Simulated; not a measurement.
# HgSe: the cost of one run

Method: DFT PBE, scalar-relativistic, plane waves, PAW.

## 1. The starting structure

Symmetry: Pm-3m, No. 221, cubic system. Conventional cell: a = 4.963 Å, b = 4.963 Å, c = 4.963 Å, α = 90.00°, β = 90.00°, γ = 90.00°. Around Hg (site symmetry 4/mmm) lie 4 Se at 2.48 Å. Se (site symmetry 4/mmm) has 4 Hg at 2.48 Å as nearest neighbours.

Coordinates:

```
CELL_PARAMETERS angstrom
4.96300 0.00000 0.00000
0.00000 4.96300 0.00000
0.00000 0.00000 4.96300
ATOMIC_POSITIONS crystal
Hg 0.00000 0.50000 0.00000
Hg 0.00000 0.00000 0.50000
Hg 0.50000 0.00000 0.00000
Se 0.50000 0.00000 0.50000
Se 0.50000 0.50000 0.00000
Se 0.00000 0.50000 0.50000
```

Recipe of the guess: 4-connected net, two elements alternating (Pm-3m, No. 221). Lengths come from tabulated atomic sizes and are only a guess.

## 2. A first look at the guess

input.yaml reads:

```yaml
crystal:
  lattice:
    - [4.963, 0.0, 0.0]
    - [0.0, 4.963, 0.0]
    - [0.0, 0.0, 4.963]
  atoms:
    - { symbol: Hg, position: [0.0, 0.5, 0.0] }
    - { symbol: Hg, position: [0.0, 0.0, 0.5] }
    - { symbol: Hg, position: [0.5, 0.0, 0.0] }
    - { symbol: Se, position: [0.5, 0.0, 0.5] }
    - { symbol: Se, position: [0.5, 0.5, 0.0] }
    - { symbol: Se, position: [0.0, 0.5, 0.5] }
basis:
  ecutwfc: 420
kpoints:
  mp_grid: { grid: [4, 4, 4] }
hamiltonian:
  xc: pbe
scf:
  occupations: { method: gaussian, width: 0.1 }
  lower_state_search: "off"
output:
  forces: true
  stress: true
  eigenvalues: true
```

Run with:

```bash
> dft run input.yaml --threads 1 --pin off --max-ram 2560MiB --backend cpu --events-out ev --progress --plain --runs-dir out
```

Q: Estimate wall time and peak memory on 1 thread of Arm Neoverse V2, shared host.

About 3.6 s, with a peak of 0.39 GiB.
